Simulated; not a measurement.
# Monolayer TaO2 (1H type, a generated structure) with one Ta vacancy in a 2 × 2 cell: relaxation and tunnelling images

Aim: relax monolayer TaO2 (1H type, a generated structure) with one Ta vacancy in a 2 × 2 cell, then simulate its STM images at several biases.

Computed with an electronic-structure code (DFT PBE+D3(BJ), scalar-relativistic, plane waves, PAW, unless a step's input says otherwise).

### 1 Starting point

Symmetry: P-6m2, No. 187, hexagonal system. Conventional cell: a = 3.022 Å, b = 3.022 Å, c = 20.837 Å, α = 90.00°, β = 90.00°, γ = 120.00°. Ta (site symmetry -6m2) has 6 O at 2.25 Å as nearest neighbours. O (site symmetry 3m) is surrounded by 3 Ta at 2.25 Å.

As a file:

```cif
data_structure
_symmetry_space_group_name_H-M 'P-6m2'
_symmetry_Int_Tables_number 187
_cell_length_a 3.0223
_cell_length_b 3.0223
_cell_length_c 20.8374
_cell_angle_alpha 90.000
_cell_angle_beta 90.000
_cell_angle_gamma 120.000
_cell_volume 164.83
loop_
_atom_site_label
_atom_site_type_symbol
_atom_site_symmetry_multiplicity
_atom_site_Wyckoff_symbol
_atom_site_fract_x
_atom_site_fract_y
_atom_site_fract_z
_atom_site_occupancy
Ta1 Ta 1 b 0.00000 0.00000 0.50000 1
O1 O 2 h 0.33333 0.66667 0.56808 1
```

Free-standing sheet.

### 2 Relaxing the sheet and its cell in the plane

input.yaml

```yaml
crystal:
  lattice:
    - [3.0222872, 0.0, 0.0]
    - [-1.5111436, 2.61737749, 0.0]
    - [0.0, 0.0, 20.8373889316]
  atoms:
    - { symbol: Ta, position: [0.0, 0.0, 0.5] }
    - { symbol: O, position: [0.33333333, 0.66666667, 0.5680840805] }
    - { symbol: O, position: [0.33333333, 0.66666667, 0.4319159195] }
basis:
  ecutwfc: 420.0
  fft_grid_basis: typed
kpoints:
  mp_grid: { grid: [15, 15, 1] }
hamiltonian:
  xc: pbe
  dispersion: d3bj
  pseudopotentials: { kind: paw }
scf:
  occupations: { method: gaussian, width: 0.05 }
output:
  forces: true
  eigenvalues: true
  stress: true
efield:
  axis: 3
  dipole_correction: true
  ramp_width: 0.04
relax:
  adjacent_minimum: "off"
  f_tol: 0.02
  max_steps: 60
  cell: { fix: [c, alpha, beta], stress_tol: 0.05 }
```

Launch:

```
$ dft run input.yaml --threads 4 --pin off --max-ram 8847MiB --backend cpu --events-out ev --progress --plain --runs-dir out
```

Standard output (excerpt; [...] marks lines left out):

```text
Warning: RAYON_NUM_THREADS=4 ignored (pool sized by the plan → 4); use --threads N
[...]
Pseudopotentials: kind: paw
Pseudopotential: Ta, paw, valence charge 13, recommended cutoff 420 eV (normal), Ta.paw
Pseudopotential: O, paw, valence charge 6, recommended cutoff 420 eV (normal), O.paw
Functional definition: PBE
[...]
Crystal: 3 atoms, lattice volume = 164.833 Å³
Basis set: ecut = 420 eV, 3141 PW (Γ), exchange–correlation on 48×48×288 points (8 copies of the dense FFT grid, shifted against one another)
Bands: 17, of which v1, the nominal top of the filled ones, is band 13 counted from 1 (12 counted from 0)
Symmetry: 6 space group operations
k-points: 27 of 225 (time reversal used)
[...]
SCF iter   1: F=—  HF=-11068.181535 eV  |F-HF|=—  |Δ(HF+E_count)|=         —  Δρ=4.09e-3  dr2=4.21e-2  ethr=1.77e-3  p=0.000 e·Å  D=4.93e-14 V/Å  ΔV_dip=-0.00 eV  dr2_dipole=4.51e-8  V_vac-E_F(+/−)=8.05/8.05 eV  ⟨swp⟩=7.7  Hψ=2816  notcnv=0
[...]
relax step   1: F+E_penalty+E_count = -11068.17825266 eV  Δ(F+E_penalty+E_count) = +0.000e0 eV  max|allowed force component| = 4.527e0 eV/Å  Δτ_max = 0.0000 Å  P = -7.461 GPa  Ω = 164.833 Å³  fix = [c, alpha, beta]  reactions: c -12.483 GPa  (8 SCF iters, dr2 threshold 1.00e-7 eV, accepted)
[...]
Fermi energy:    -2.596535 eV
Dipole field:    D = -0.000000 V/Å  (p = -0.000000 e·Å, saw-weighted, corrected)
Work function:   Φ+ = 6.7774 eV   Φ− = 6.7774 eV
Levels:          The Fermi level and band energies are counted from a zero that moves with the ramp; work functions are not
[...]
--- Forces (eV/Å), atoms counted from 1 ---
  atom   1  Ta    -0.00000000     0.00000000     0.00000056
  atom   2  O      0.00000000     0.00000000     0.00039548
  atom   3  O      0.00000000     0.00000000    -0.00039607
[...]
--- Stress (GPa, compression-positive) ---
       -0.013130       0.000000       0.000000
        0.000000      -0.013130       0.000000
        0.000000       0.000000      -0.003575
  P = ⅓ Tr σ = -0.0099 GPa (-0.099 kbar)
--- Band table (eV; the first three rows and the last of 27) ---
  k-point 0: bands = ["-71.0375", "-37.7585", "-37.1595", "-37.1595", "-22.4522", "-20.3898", "-9.3199", "-7.5890", "-7.5890", "-6.2206", "-6.2206", "-4.8727", "-0.7677", "0.8605", "1.2494", "1.2494", "1.9814"]
[...]
--- Relaxed structure (6 steps of the walk, 6 accepted, 2 SCFs on fresh bases) ---
  F+E_penalty+E_count = -11069.49677267 eV   max|allowed force component| = 3.961e-4 eV/Å   (the final SCF, on the basis selected at the relaxed cell)
  cell:  # Å, volume = 158.9339 Å³
    - [2.9677086877408216, 0.0, 4.990888440556176e-129]
    - [-1.4838543438704108, 2.5701111146153317, -1.7199508095027173e-129]
    - [3.441005990575022e-128, 6.17383540109238e-129, 20.8373889316]
  atoms:
    - { symbol: Ta, position: [3.7007434429898756e-17, 3.289549685743081e-17, 0.4999999995774586] }
    - { symbol: O, position: [0.33333333333333337, 0.6666666666666667, 0.5566995001423308] }
    - { symbol: O, position: [0.33333333333333337, 0.6666666666666667, 0.44330050028021045] }
```

Wall time 34 s (4 threads of Arm Neoverse N1, shared host); peak memory 0.47 GiB.

The steps of the relaxation:

| step | energy from step 1 (eV/cell) | largest force component (eV/Å) |
| --- | --- | --- |
| 1 | 0.0000 | 4.5268 |
| 2 | -1.2229 | 1.2663 |
| 3 | -1.2825 | 0.8275 |
| 4 | -1.3219 | 0.0646 |
| 5 | -1.3229 | 0.0018 |
| 6 | -1.3184 | 0.0013 |
| 7 | -1.3186 | 0.0004 |
| 8 | -1.3185 | 0.0004 |

Step 1 is the start. Steps 6, 8 each repeat the geometry before them on a plane-wave basis chosen anew, so the energy can jump there without any move.

|  | before | after | change |
| --- | --- | --- | --- |
| a (Å) | 3.022 | 2.968 | -1.8 % |
| b (Å) | 3.022 | 2.968 | -1.8 % |
| γ (°) | 120.00 | 120.00 | -0.0 % |
| thickness between outer atoms (Å) | 2.837 | 2.363 | -16.7 % |

The cell repeats along c, and a dipole correction in the vacuum removes the field between the copies.

This gives work function 6.78 eV.

### 3 The cell for the images

Ta vacancy before relaxation. Layers, bottom to top:

```tsv
plane	atoms per cell	height over the lowest (Å)
1	O4	0.00
2	Ta3	1.18
3	O4	2.36
```

### 4 Relaxing the atoms

input.yaml

```yaml
crystal:
  lattice:
    - [5.9354173755, 0.0, 0.0]
    - [-2.9677086877, 5.1402222292, 0.0]
    - [0.0, 0.0, 20.3629390646]
  atoms:
    - { symbol: Ta, position: [0.0, 0.5, 0.4999999994] }
    - { symbol: Ta, position: [0.5, 0.0, 0.4999999994] }
    - { symbol: Ta, position: [0.5, 0.5, 0.4999999994] }
    - { symbol: O, position: [0.1666666667, 0.3333333333, 0.5580205799] }
    - { symbol: O, position: [0.1666666667, 0.8333333333, 0.5580205799] }
    - { symbol: O, position: [0.6666666667, 0.3333333333, 0.5580205799] }
    - { symbol: O, position: [0.6666666667, 0.8333333333, 0.5580205799] }
    - { symbol: O, position: [0.1666666667, 0.3333333333, 0.4419794201], spin: 0.5 }
    - { symbol: O, position: [0.1666666667, 0.8333333333, 0.4419794201], spin: 0.5 }
    - { symbol: O, position: [0.6666666667, 0.3333333333, 0.4419794201] }
    - { symbol: O, position: [0.6666666667, 0.8333333333, 0.4419794201], spin: 0.5 }
basis:
  ecutwfc: 420.0
  fft_grid_basis: typed
kpoints:
  mp_grid: { grid: [6, 6, 1] }
hamiltonian:
  xc: pbe
  dispersion: d3bj
  pseudopotentials: { kind: paw }
scf:
  occupations: { method: gaussian, width: 0.05 }
output:
  forces: true
  eigenvalues: true
  populations: true
efield:
  axis: 3
  dipole_correction: true
  ramp_width: 0.04
magnetization:
  spin_polarized: true
relax:
  adjacent_minimum: "off"
  f_tol: 0.04
  max_steps: 40
```

Launch:

```
$ dft run input.yaml --threads 4 --pin off --max-ram 8847MiB --backend cpu --events-out ev --progress --plain --runs-dir out
```

Standard output:

```text
Warning: RAYON_NUM_THREADS=4 ignored (pool sized by the plan → 4); use --threads N
Engine: dft, aarch64-unknown-linux-gnu
[... 4 set-up lines as earlier in the session ...]
  parameter kappa = 0.804
  parameter beta = 0.06672455060314922
  exchange = pbe_x(kappa = kappa, mu = beta*pi^2/3)
  correlation = pbe_c(beta = beta)
Crystal: 11 atoms, lattice volume = 621.260 Å³
Basis set: ecut = 420 eV, 12117 PW (Γ), exchange–correlation on 80×80×288 points (8 copies of the dense FFT grid, shifted against one another)
Bands: 56, of which v1, the nominal top of the filled ones, is band 44 counted from 1 (43 counted from 0)
[... 1 set-up line as earlier in the session ...]
k-points: 7 of 36 (time reversal used)
Non-local potential: Ta, projectors of the file, l = 0: 3, l = 1: 2, l = 2: 2, l = 3: 1
Non-local potential: O, projectors of the file, l = 0: 2, l = 1: 2, l = 2: 1
PAW form: soft (Blöchl's): semilocal exchange-correlation on the pseudo side does not see the compensation charge
PAW one-centre angular grid: Ta, 590 points (default); XC on 64 Gauss nodes
PAW one-centre angular grid: O, 110 points (default); XC on 64 Gauss nodes
Initial density: superposition of atomic densities (neutral atoms: chi_scale 0, normalization atom)
Starting moments: Σ|m| = 1.5 μB on 3 of 11 sites
Initial wavefunctions: pseudopotential atomic-orbital guess
Functional: x = pbe(κ = 0.804, μ = 0.2195149727645171), c = pbe(β = 0.06672455060314922)
SCF iter   1: F=—  HF=-34343.196819 eV  |F-HF|=—  |Δ(HF+E_count)|=         —  Δρ=4.11e-2 (↑4.03e-2 ↓4.11e-2)  dr2=5.34e1  dr2_m=1.80e-1  M=1.000 μB ∫|m|=1.262 μB  β_m=0.90  ethr=3.10e-3  p=0.000 e·Å  D=5.26e-13 V/Å  ΔV_dip=-0.00 eV  dr2_dipole=7.98e-1  V_vac-E_F(+/−)=7.88/7.88 eV  ⟨swp⟩=7.7  Hψ=3534  notcnv=0  defer=4
Mixer restart at iter 1: flushing history
efield: sawtooth ramp at fractional position 0.9800 (placed from the atoms, in the widest stretch of the axis that holds none; the zero of the levels goes with the place), width 0.0400; the density the first Hamiltonian is built on has a dipole p = 0.000 e·Å; the dipole correction subtracts the counter field D = 5.26e-13 V/Å, which shifts the + side's vacuum level by -0.00 eV against the − side's; the planar-averaged density in the ramp window peaks in size at 6.3e-6 e/Å³
preconditioner: auto → Resta (q_TF=auto, 1.966 Å⁻¹)  ε∞=1.9  [insulator: Δε(μ)=0.051 eV  Ē_g=12.526 eV  σ=0.050 eV  W_gap=0.51  n_scr=66 (ndim 8)  ℏωp=11.8 eV  f_vac=0.728  D(μ)=5.40/eV (n_scr^D=14)  ε∞_Penn≈1.9  vacuum switching on, ρ_ref=1.1e-2 e/Å³]
spin=Collinear: Resta preconditioning applied to the charge; magnetization (m = ρ↑ − ρ↓) channel mixes plain (no charge-response kernel on spin).
SCF iter   2: F=—  HF=-34336.126361 eV  |F-HF|=—  |Δ(HF+E_count)|=    7.07e0  Δρ=2.17e-2 (↑1.52e-2 ↓2.17e-2)  dr2=1.05e1  dr2_m=1.49e-1  M=1.034 μB ∫|m|=1.303 μB  β_m=0.29  ethr=3.10e-3  p=-0.385 e·Å  D=-1.12e-1 V/Å  ΔV_dip=2.28 eV  dr2_dipole=8.92e-1  V_vac-E_F(+/−)=8.47/6.18 eV  ⟨swp⟩=4.7  Hψ=2034  notcnv=0  defer=107
preconditioner: auto → LDOS  [metal: Δε(μ)=0.033 eV  Ē_g=10.709 eV  σ=0.050 eV  W_gap=0.36  n_scr=66 (ndim 8)  ℏωp=11.8 eV  f_vac=0.733  D(μ)=7.35/eV (n_scr^D=38)]
spin=Collinear: LDOS preconditioning applied to the charge; magnetization (m = ρ↑ − ρ↓) channel mixes plain (no charge-response kernel on spin).
density mixer auto → msr1: a metal under ldos (density of states about μ 1.03 of a free-electron gas's, 66 screened modes)
SCF iter   3: F=—  HF=-34337.013139 eV  |F-HF|=—  |Δ(HF+E_count)|=   8.87e-1  Δρ=1.13e-2 (↑8.81e-3 ↓1.13e-2)  dr2=2.04e0  dr2_m=7.87e-2  M=1.000 μB ∫|m|=1.333 μB  β_m=0.43  ethr=3.10e-3  p=-0.260 e·Å  D=-7.58e-2 V/Å  ΔV_dip=1.54 eV  dr2_dipole=8.15e-2  V_vac-E_F(+/−)=8.32/6.77 eV  ⟨swp⟩=4.1  Hψ=1316  notcnv=0  defer=89
SCF iter   4: F=—  HF=-34338.468881 eV  |F-HF|=—  |Δ(HF+E_count)|=    1.46e0  Δρ=8.07e-3 (↑6.40e-3 ↓8.07e-3)  dr2=1.72e0  dr2_m=4.14e-2  M=1.000 μB ∫|m|=1.361 μB  β_m=0.40  ethr=2.34e-3  p=-0.203 e·Å  D=-5.91e-2 V/Å  ΔV_dip=1.20 eV  dr2_dipole=1.99e-1  V_vac-E_F(+/−)=8.08/6.88 eV  ⟨swp⟩=3.1  Hψ=1396  notcnv=0  defer=104
SCF iter   5: F=—  HF=-34338.333860 eV  |F-HF|=—  |Δ(HF+E_count)|=   1.35e-1  Δρ=3.02e-3 (↑3.02e-3 ↓3.00e-3)  dr2=1.42e-1  dr2_m=1.56e-2  M=1.000 μB ∫|m|=1.360 μB  β_m=0.55  ethr=1.98e-3  p=-0.103 e·Å  D=-3.01e-2 V/Å  ΔV_dip=0.61 eV  dr2_dipole=1.48e-2  V_vac-E_F(+/−)=7.94/7.32 eV  ⟨swp⟩=2.0  Hψ=1021  notcnv=0  defer=111
SCF iter   6: F=—  HF=-34338.323878 eV  |F-HF|=—  |Δ(HF+E_count)|=         —  Δρ=1.50e-3 (↑1.50e-3 ↓1.38e-3)  dr2=3.85e-2  dr2_m=3.44e-3  M=1.000 μB ∫|m|=1.358 μB  β_m=0.55  ethr=1.63e-4  p=-0.024 e·Å  D=-6.87e-3 V/Å  ΔV_dip=0.14 eV  dr2_dipole=1.79e-3  V_vac-E_F(+/−)=7.76/7.62 eV  ⟨swp⟩=2.0  Hψ=1329  notcnv=0  defer=111
SCF iter   7: F=—  HF=-34338.327740 eV  |F-HF|=—  |Δ(HF+E_count)|=   3.86e-3  Δρ=7.79e-4 (↑7.79e-4 ↓7.03e-4)  dr2=9.67e-3  dr2_m=3.91e-4  M=1.000 μB ∫|m|=1.363 μB  β_m=0.49  ethr=4.42e-5  p=-0.001 e·Å  D=-1.89e-4 V/Å  ΔV_dip=0.00 eV  dr2_dipole=2.27e-5  V_vac-E_F(+/−)=7.72/7.72 eV  ⟨swp⟩=2.0  Hψ=1289  notcnv=0  defer=111
SCF iter   8: F=—  HF=-34338.329483 eV  |F-HF|=—  |Δ(HF+E_count)|=   1.74e-3  Δρ=3.36e-4 (↑3.08e-4 ↓3.36e-4)  dr2=9.89e-4  dr2_m=2.84e-4  M=1.000 μB ∫|m|=1.363 μB  β_m=0.59  ethr=1.11e-5  p=-0.005 e·Å  D=-1.54e-3 V/Å  ΔV_dip=0.03 eV  dr2_dipole=8.43e-5  V_vac-E_F(+/−)=7.73/7.70 eV  ⟨swp⟩=2.0  Hψ=1267  notcnv=0  defer=111
SCF iter   9: F=—  HF=-34338.330494 eV  |F-HF|=—  |Δ(HF+E_count)|=   1.01e-3  Δρ=1.44e-4 (↑4.79e-5 ↓1.44e-4)  dr2=2.11e-4  dr2_m=2.78e-5  M=1.000 μB ∫|m|=1.364 μB  β_m=0.67  ethr=1.14e-6  p=-0.003 e·Å  D=-7.75e-4 V/Å  ΔV_dip=0.02 eV  dr2_dipole=2.18e-5  V_vac-E_F(+/−)=7.72/7.71 eV  ⟨swp⟩=2.4  Hψ=1264  notcnv=0  defer=111
SCF iter  10: F=—  HF=-34338.330532 eV  |F-HF|=—  |Δ(HF+E_count)|=   3.78e-5  Δρ=3.99e-5 (↑2.66e-5 ↓3.99e-5)  dr2=4.48e-5  dr2_m=1.49e-6  M=1.000 μB ∫|m|=1.364 μB  β_m=0.79  ethr=2.43e-7  p=-0.001 e·Å  D=-3.50e-4 V/Å  ΔV_dip=0.01 eV  dr2_dipole=3.93e-6  V_vac-E_F(+/−)=7.72/7.71 eV  ⟨swp⟩=2.0  Hψ=990  notcnv=0  defer=111
SCF iter  11: F=—  HF=-34338.330552 eV  |F-HF|=—  |Δ(HF+E_count)|=   2.03e-5  Δρ=2.14e-5 (↑1.42e-5 ↓2.14e-5)  dr2=1.42e-5  dr2_m=1.72e-7  M=1.000 μB ∫|m|=1.364 μB  β_m=0.68  ethr=5.15e-8  p=-0.001 e·Å  D=-1.89e-4 V/Å  ΔV_dip=0.00 eV  dr2_dipole=1.60e-6  V_vac-E_F(+/−)=7.72/7.71 eV  ⟨swp⟩=2.0  Hψ=1075  notcnv=0  defer=111
SCF iter  12: F=-34338.330541 eV  HF=-34338.330554 eV  |F-HF|=1.28e-5  |Δ(HF+E_count)|=   1.98e-6  Δρ=1.66e-5 (↑1.22e-5 ↓1.66e-5)  dr2=1.22e-5  dr2_m=4.09e-8  M=1.000 μB ∫|m|=1.364 μB  ethr=1.63e-8  p=-0.000 e·Å  D=-8.48e-5 V/Å  ΔV_dip=0.00 eV  dr2_dipole=1.46e-6  V_vac-E_F(+/−)=7.72/7.71 eV  ⟨swp⟩=13.6  Hψ=4042  notcnv=0
SCF 1 converged in 12 iterations: F = -34338.330541 eV  dr2 = 1.22e-5
relax step   1: F+E_penalty+E_count = -34338.33054149 eV  Δ(F+E_penalty+E_count) = +0.000e0 eV  max|allowed force component| = 2.777e0 eV/Å  Δτ_max = 0.0000 Å  (12 SCF iters, dr2 threshold 4.00e-5 eV, accepted)
[... 17 lines left out ...]
relax step   2: F+E_penalty+E_count = -34340.32618626 eV  Δ(F+E_penalty+E_count) = -1.996e0 eV  max|allowed force component| = 9.187e-1 eV/Å  Δτ_max = 0.1947 Å  (8 SCF iters, dr2 threshold 1.00e-4 eV, accepted)
[... 12 lines left out ...]
relax step   3: F+E_penalty+E_count = -34340.42365246 eV  Δ(F+E_penalty+E_count) = -9.747e-2 eV  max|allowed force component| = 9.919e-1 eV/Å  Δτ_max = 0.0479 Å  (7 SCF iters, dr2 threshold 5.27e-5 eV, accepted)
[... 12 lines left out ...]
relax step   4: F+E_penalty+E_count = -34340.45295689 eV  Δ(F+E_penalty+E_count) = -2.930e-2 eV  max|allowed force component| = 6.813e-2 eV/Å  Δτ_max = 0.0147 Å  (6 SCF iters, dr2 threshold 1.00e-4 eV, accepted)
[... 13 lines left out ...]
relax step   5: F+E_penalty+E_count = -34340.45309556 eV  Δ(F+E_penalty+E_count) = -1.387e-4 eV  max|allowed force component| = 2.242e-3 eV/Å  Δτ_max = 0.0011 Å  (7 SCF iters, accepted)
SCF converged after 7 iterations
Magnetization: 1.0000 μB (44.0000 up, 43.0000 down)
Absolute magnetization: 1.2918 μB (∫|ρ↑−ρ↓|, with the PAW one-centre terms)
Spin contamination: 0.0066 ħ² per cell (⟨S²⟩ above its minimum at these occupations)
Per-site moments (μB) at R_I (Å): [(-0.01753710623425846, 0.8132334025313018), (-0.017537106234258477, 0.8132334025313019), (-0.017537106234258415, 0.8132334025313012), (0.17033541592680462, 0.8132348201448103), (0.17033541592680457, 0.8132348201448102), (-0.001341861540968373, 0.8678033442646684), (0.17033541592680465, 0.8132348201448102), (0.17034587241915147, 0.8132334025313016), (0.17034587241915145, 0.8132334025313018), (-0.0013416793860859518, 0.8677974099866442), (0.170345872419151, 0.8132334025313012)]
Free energy (F): -34340.453096 eV
Harris-Foulkes:  -34340.453095 eV  (|F-HF|=2.78e-7)
Internal energy: -34340.442669 eV  (E = F + TS)
E sigma→0 (E₀):  -34340.447882 eV
Entropy (-TS):   -0.010427 eV (-0.948 meV/atom)
Fermi energy:    -4.380987 eV
Dipole field:    D = 0.000008 V/Å  (p = 0.000026 e·Å, saw-weighted, corrected)
Work function:   Φ+ = 7.9907 eV   Φ− = 7.9908 eV
Levels:          The Fermi level and band energies are counted from a zero that moves with the ramp; work functions are not
--- Per-component energies (eV) ---
  E_band       = -1839.066960
  E_kinetic    = 2486.126650
  E_local      = -58644.252948  (includes V_loc(G=0)·N_el)
  E_nonlocal   = 429.501681
  E_hartree    = 27935.429447
  E_xc         = -1240.545241
  E_vxc        = -1358.035645  (∫ρ·V_xc dr)
  E_paw        = -26453.194529  (= ΣΔE_a)
  E_vpaw       = -623.282047  (= ΣTr[D̂ρ^β])
  E_aug_tail   = 0.019558  (compensation charges beyond the density's cutoff)
  E_efield     = 0.000000  (sawtooth field / dipole correction)
  E_vefield    = 0.000000  (∫n·V_field dr)
  E_ewald      = 21147.649084
  E_disp       = -1.176369  (pairwise vdW)
  E_smearing   = -0.010427  (= −TS)
  E_closure    = -0.000000  (closes the sum)
  Σ components = -34340.453096   (vs F -34340.453096, Δ=0.00e0)
--- Forces (eV/Å), atoms counted from 1 ---
  atom   1  Ta     0.00194191     0.00112116     0.00022788
  atom   2  Ta    -0.00000000    -0.00224233     0.00022788
  atom   3  Ta    -0.00194191     0.00112116     0.00022788
  atom   4  O      0.00000000     0.00067071    -0.00168698
  atom   5  O      0.00058086    -0.00033536    -0.00168698
  atom   6  O      0.00000000     0.00000000     0.00066005
  atom   7  O     -0.00058086    -0.00033536    -0.00168698
  atom   8  O      0.00000000     0.00039888     0.00158248
  atom   9  O      0.00034544    -0.00019944     0.00158248
  atom  10  O      0.00000000     0.00000000    -0.00102706
  atom  11  O     -0.00034544    -0.00019944     0.00158248
  max |Σ_I F_I| component: 3.12e-6 eV/Å
--- Band table (eV; the first three rows and the last of 14) ---
  k-point 0 ↑: bands = ["-72.4908", "-72.4341", "-72.4341", "-39.7859", "-39.4055", "-39.4055", "-39.1112", "-38.8992", "-38.8992", "-38.8453", "-38.7623", "-38.7623", "-23.2063", "-21.9368", "-21.7349", "-21.7007", "-21.7007", "-21.3967", "-21.3967", "-21.0678", "-10.2368", "-9.7448", "-9.6715", "-9.6715", "-8.8473", "-8.8267", "-8.8267", "-8.4109", "-8.2915", "-8.2915", "-8.1579", "-8.1579", "-7.3719", "-7.3295", "-7.3295", "-6.5371", "-6.1435", "-6.1435", "-5.8926", "-5.8926", "-5.8000", "-5.3921", "-4.8727", "-4.8727", "-2.0650", "-1.9928", "-1.9928", "-0.1970", "0.8562", "0.8562", "0.9769", "0.9769", "1.0998", "1.6596", "1.7496", "1.7496"]
[... 3 lines left out ...]
--- Relaxed structure (5 steps of the walk, 5 accepted, 0 SCFs on fresh bases) ---
  F+E_penalty+E_count = -34340.45309556 eV   max|allowed force component| = 2.242e-3 eV/Å
  atoms:
    - { symbol: Ta, position: [0.00817895985569389, 0.5040894799278471, 0.5000000427929266] }
    - { symbol: Ta, position: [0.4959105200721531, -0.008178959855693934, 0.5000000427929266] }
    - { symbol: Ta, position: [0.49591052007215297, 0.5040894799278471, 0.5000000427929266] }
    - { symbol: O, position: [0.18832014493792348, 0.376640289875847, 0.557321860868383] }
    - { symbol: O, position: [0.18832014493792337, 0.8116798550620766, 0.557321860868383] }
    - { symbol: O, position: [0.666666666666667, 0.3333333333333334, 0.5569372419568526] }
    - { symbol: O, position: [0.6233597101241531, 0.8116798550620765, 0.557321860868383] }
    - { symbol: O, position: [0.18832321493424145, 0.37664642986848296, 0.44267763989675385] }
    - { symbol: O, position: [0.18832321493424142, 0.8116767850657587, 0.44267763989675385] }
    - { symbol: O, position: [0.666666666666667, 0.3333333333333334, 0.4430641255689576] }
    - { symbol: O, position: [0.623353570131517, 0.8116767850657584, 0.44267763989675385] }
--- Löwdin populations: 11 sites ---
  site symbol       q [e]    m [muB]
     0     Ta     11.3657    -0.0559
     1     Ta     11.3657    -0.0559
     2     Ta     11.3657    -0.0559
     3      O      6.5160     0.1966
     4      O      6.5160     0.1966
     5      O      6.6581    -0.0019
     6      O      6.5160     0.1966
     7      O      6.5160     0.1966
     8      O      6.5160     0.1966
     9      O      6.6581    -0.0019
    10      O      6.5160     0.1966
  spilling = 0.005640 (of n_electrons = 87.000000)
```

Run time: 2 min. Hardware: 4 threads of Arm Neoverse N1, shared host; peak memory 1.3 GiB.

The steps of the relaxation:

| step | energy from step 1 (eV/cell) | largest force component (eV/Å) |
| --- | --- | --- |
| 1 | 0.0000 | 2.7767 |
| 2 | -1.9956 | 0.9187 |
| 3 | -2.0931 | 0.9919 |
| 4 | -2.1224 | 0.0681 |
| 5 | -2.1226 | 0.0022 |

Step 1 is the start.

This gives work function 7.99 eV.

[end of part 1 of 2]
